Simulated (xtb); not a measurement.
# TaNH2OF2 (SMILES [NH2][Ta](=[O])([F])[F]), step by step

We compute an optimisation with harmonic vibrations (singlet TaNH2OF2, GFN1-xTB), then an optimisation with harmonic vibrations (singlet [TaNHOF2]−, GFN1-xTB) of F2H2NOTa and its partners. 

Program for the calculation: xtb 6.7.1.

1 further run of the same task is left out (set aside as unsound or not needed).

### Step 1. The system as given

TaNH2OF2 has 7 atoms, charge 0, and is taken as a singlet. SMILES: `[NH2][Ta](=[O])([F])[F]`. The shape comes from GFN2-xTB, which is rough for such elements, and wasn't checked as a minimum. This is one conformer, not always the lowest. The run starts from this shape.

Bond lengths: N1–Ta2 1.973 Å, Ta2–O3 1.706 Å, Ta2–F4 1.866 Å, Ta2–F5 1.868 Å, N1–H6 1.019 Å, N1–H7 1.015 Å. Angles: N1–Ta2–O3 103.4°, N1–Ta2–F4 110.7°, N1–Ta2–F5 110.6°, O3–Ta2–F4 111.8°, O3–Ta2–F5 111.7°, F4–Ta2–F5 108.6°, Ta2–N1–H6 125.3°, Ta2–N1–H7 127.8°, H6–N1–H7 106.8°.

### Step 2. An optimisation with harmonic vibrations at GFN1-xTB (ALPB acetonitrile) (run 1)

Input file struc.tmol:

```
$coord
     -1.691909593900      1.149350326259      0.975571111838  n
      1.082756377627     -0.778699444175     -0.602066743306  ta
      1.058246629790     -3.573698868802      1.005409887346  o
      0.476192086144     -1.243779940706     -4.044864283455  f
      4.152030651983      0.921827300854     -0.221211340149  f
     -2.227363491313      2.932325822104      0.486264326389  h
     -2.849952660332      0.592674804466      2.400897041337  h
$end
```

Launch:

```bash
$ xtb struc.tmol --ohess --alpb acetonitrile --chrg 0 --gfn 1 | tee out.txt
```

What it wrote:

```text
* xtb version 6.7.1
[...]
      * Solvation model:               ALPB
        Solvent                        acetonitrile
[...]
        Solvent mass                       4.1050E+01 g/mol
[...]
          :  # basis functions                  30          :
[...]
          :  # electrons                        32          :
[...]
          :  Hamiltonian                  GFN1-xTB          :
[...]
          :  net charge                          0          :
          :  unpaired electrons                  0          :
[...]
   *** convergence criteria satisfied after 10 iterations ***
[...]
   *** GEOMETRY OPTIMIZATION CONVERGED AFTER 6 ITERATIONS ***
[...]
   *** convergence criteria satisfied after 3 iterations ***
[...]
         ::                     SUMMARY                     ::
         :::::::::::::::::::::::::::::::::::::::::::::::::::::
         :: total energy             -21.391093356078 Eh    ::
         :: total w/o Gsasa/hb       -21.384705583655 Eh    ::
         :: gradient norm              0.000775289470 Eh/a0 ::
         :: HOMO-LUMO gap              4.167814224482 eV    ::
         ::.................................................::
         :: SCC energy               -21.483727795762 Eh    ::
         :: -> electrostatic           0.189547748402 Eh    ::
         :: -> Gsolv                  -0.014330707962 Eh    ::
         ::    -> Gelec               -0.007942935539 Eh    ::
         ::    -> Gsasa               -0.010078092920 Eh    ::
         ::    -> Ghb                 -0.002591252518 Eh    ::
         ::    -> Gshift               0.006281573015 Eh    ::
         :: repulsion energy           0.094372488752 Eh    ::
         :: dispersion energy         -0.001738049068 Eh    ::
         :: halogen bond corr.         0.000000000000 Eh    ::
[...]
        16        2.0000           -0.4152267             -11.2989 (HOMO)
        17                         -0.2620624              -7.1311 (LUMO)
[...]
     #   Z sym  total        # sym  WBO       # sym  WBO       # sym  WBO
 ---------------------------------------------------------------------------
     1   7 n    3.111 --     2 ta   1.229     7 h    0.897     6 h    0.891
     2  73 ta   4.966 --     3 o    1.993     1 n    1.229     5 f    0.832
                             4 f    0.832
     3   8 o    2.115 --     2 ta   1.993
     4   9 f    0.923 --     2 ta   0.832
     5   9 f    0.924 --     2 ta   0.832
     6   1 h    0.944 --     1 n    0.891
     7   1 h    0.945 --     1 n    0.897
 ---------------------------------------------------------------------------
[...]
 projected vibrational frequencies (cm⁻¹)
eigval :       -0.00    -0.00    -0.00     0.00     0.00     0.00
eigval :      119.11   130.03   139.88   151.93   192.74   330.17
eigval :      451.20   478.43   484.32   549.29   611.56   942.81
eigval :     1468.21  3444.68  3508.63
 reduced masses (amu)
   1: 24.78   2:111.84   3: 77.62   4:122.39   5: 82.82   6: 35.32   7: 33.07   8: 26.76
   9: 43.51  10: 30.53  11: 24.39  12:  2.87  13:  6.30  14: 26.87  15: 37.79  16:  4.18
  17: 25.94  18: 29.83  19:  2.40  20:  1.61  21:  2.07
[...]
         ::                  THERMODYNAMIC                  ::
         :::::::::::::::::::::::::::::::::::::::::::::::::::::
         :: total free energy         -21.394439623750 Eh   ::
         ::.................................................::
         :: total energy              -21.391093358754 Eh   ::
         :: zero point energy           0.029623037343 Eh   ::
         :: G(RRHO) w/o ZPVE           -0.032969302339 Eh   ::
         :: G(RRHO) contrib.           -0.003346264996 Eh   ::
         :::::::::::::::::::::::::::::::::::::::::::::::::::::
[...]
          | TOTAL ENERGY              -21.391093358754 Eh   |
          | TOTAL ENTHALPY            -21.352924258661 Eh   |
          | TOTAL FREE ENERGY         -21.394439623750 Eh   |
          | GRADIENT NORM               0.000775317453 Eh/α |
[...]
```

Standard error:

```text
normal termination of xtb
```

Run time: 0.35 s. Hardware: 1 thread of Intel Xeon Platinum 8488C (Sapphire Rapids), shared host.

### Step 3. [TaNHOF2]−: an optimisation with harmonic vibrations at GFN1-xTB (ALPB acetonitrile) (run 2)

Input file detailed.inp:

```
$chrg -1
$spin 0
$end
```

Changes to struc.tmol since step 2:

```diff
@@ -7,3 +7,2 @@
      -2.227363491313      2.932325822104      0.486264326389  h
-     -2.849952660332      0.592674804466      2.400897041337  h
 $end
```

Launch:

```bash
$ xtb struc.tmol --alpb acetonitrile --gfn1 --input detailed.inp --ohess -P 1 > struc.out 2> xtb.err
```

What it wrote:

```text
* xtb version 6.7.1
[...]
[WARNING] Please study the warnings concerning your input carefully
-1- prog_main_parseArguments: The use of '--gfn1' is discouraged, please use '--gfn 1' next time
########################################################################
[...]
      * Solvation model:               ALPB
        Solvent                        acetonitrile
[...]
        Solvent mass                       4.1050E+01 g/mol
[...]
          :  # basis functions                  28          :
[...]
          :  # electrons                        32          :
[...]
          :  Hamiltonian                  GFN1-xTB          :
[...]
          :  net charge                         -1          :
          :  unpaired electrons                  0          :
[...]
   *** convergence criteria satisfied after 10 iterations ***
[...]
   *** GEOMETRY OPTIMIZATION CONVERGED AFTER 14 ITERATIONS ***
[...]
   *** convergence criteria satisfied after 3 iterations ***
[...]
         ::                     SUMMARY                     ::
         :::::::::::::::::::::::::::::::::::::::::::::::::::::
         :: total energy             -21.136386989999 Eh    ::
         :: total w/o Gsasa/hb       -21.131072088838 Eh    ::
         :: gradient norm              0.000699857452 Eh/a0 ::
         :: HOMO-LUMO gap              3.541197694814 eV    ::
         ::.................................................::
         :: SCC energy               -21.210099795048 Eh    ::
         :: -> electrostatic           0.313509812278 Eh    ::
         :: -> Gsolv                  -0.083875258851 Eh    ::
         ::    -> Gelec               -0.078560357690 Eh    ::
         ::    -> Gsasa               -0.010335469405 Eh    ::
         ::    -> Ghb                 -0.001261004771 Eh    ::
         ::    -> Gshift               0.006281573015 Eh    ::
         :: repulsion energy           0.075169001910 Eh    ::
         :: dispersion energy         -0.001456196861 Eh    ::
         :: halogen bond corr.         0.000000000000 Eh    ::
[...]
        16        2.0000           -0.3379363              -9.1957 (HOMO)
        17                         -0.2077997              -5.6545 (LUMO)
[...]
     #   Z sym  total        # sym  WBO       # sym  WBO       # sym  WBO
 ---------------------------------------------------------------------------
     1   7 n    3.131 --     2 ta   2.055     6 h    0.893
     2  73 ta   5.522 --     1 n    2.055     3 o    1.898     4 f    0.752
                             5 f    0.752
     3   8 o    2.079 --     2 ta   1.898
     4   9 f    0.846 --     2 ta   0.752
     5   9 f    0.845 --     2 ta   0.752
     6   1 h    0.970 --     1 n    0.893
 ---------------------------------------------------------------------------
[...]
 projected vibrational frequencies (cm⁻¹)
eigval :       -0.00    -0.00    -0.00    -0.00     0.00     0.00
eigval :      105.72   145.69   158.84   179.12   220.23   348.10
eigval :      355.87   496.37   607.53   834.52   894.10  3419.45
 reduced masses (amu)
   1: 29.23   2:112.88   3:105.56   4:121.44   5: 67.30   6: 21.39   7: 33.35   8: 31.15
   9: 45.57  10: 23.56  11: 24.97  12: 39.53  13: 28.94  14:  5.40  15:  4.01  16: 26.77
  17: 26.86  18:  1.97
 IR intensities (km·mol⁻¹)
[...]
         ::                  THERMODYNAMIC                  ::
         :::::::::::::::::::::::::::::::::::::::::::::::::::::
         :: total free energy         -21.151337959129 Eh   ::
         ::.................................................::
         :: total energy              -21.136386988796 Eh   ::
         :: zero point energy           0.017691194129 Eh   ::
         :: G(RRHO) w/o ZPVE           -0.032642164462 Eh   ::
         :: G(RRHO) contrib.           -0.014950970333 Eh   ::
         :::::::::::::::::::::::::::::::::::::::::::::::::::::
[...]
          | TOTAL ENERGY              -21.136386988796 Eh   |
          | TOTAL ENTHALPY            -21.110567149724 Eh   |
          | TOTAL FREE ENERGY         -21.151337959129 Eh   |
          | GRADIENT NORM               0.000699840765 Eh/α |
[...]
```

Standard error:

```text
normal termination of xtb
```

It took 0.4 s on 1 thread of Intel Xeon Platinum 8488C (Sapphire Rapids), shared host.

### Step 4. Outcome

| quantity | value |
| --- | --- |
| run 1, GFN1-xTB: total energy at the end | -21.39109 Eh |
| run 1, GFN1-xTB: dipole moment | 5.62 D |
| run 1, GFN1-xTB: HOMO energy | -11.30 eV |
| run 1, GFN1-xTB: LUMO energy | -7.13 eV |
| run 1, GFN1-xTB: HOMO–LUMO gap | 4.17 eV |
| run 1, GFN1-xTB: dispersion energy | -4.56 kJ/mol |
| run 1, GFN1-xTB: solvent term in the energy | -37.6 kJ/mol |
| run 1, GFN1-xTB: lowest harmonic wavenumber | 119 cm⁻¹ |
| run 1, GFN1-xTB: highest harmonic wavenumber | 3509 cm⁻¹ |
| run 1, GFN1-xTB: zero-point energy | 77.8 kJ/mol |
| [TaNHOF2]−: total energy at the end | -21.13639 Eh |
| [TaNHOF2]−: HOMO energy | -9.20 eV |
| [TaNHOF2]−: LUMO energy | -5.65 eV |
| [TaNHOF2]−: HOMO–LUMO gap | 3.54 eV |
| [TaNHOF2]−: dispersion energy | -3.82 kJ/mol |
| [TaNHOF2]−: solvent term in the energy | -220.2 kJ/mol |
| [TaNHOF2]−: lowest harmonic wavenumber | 106 cm⁻¹ |
| [TaNHOF2]−: highest harmonic wavenumber | 3419 cm⁻¹ |
| [TaNHOF2]−: zero-point energy | 46.4 kJ/mol |

**Reading.** All 15 modes (run 1, GFN1-xTB) are real, so the shape is a minimum at this level. Mulliken charges (run 1, GFN1-xTB) run from -0.73 on O3 to +1.90 on Ta2. All 12 modes ([TaNHOF2]−) are real, so the shape is a minimum at this level. Mulliken charges ([TaNHOF2]−) run from -0.76 on O3 to +1.33 on Ta2.
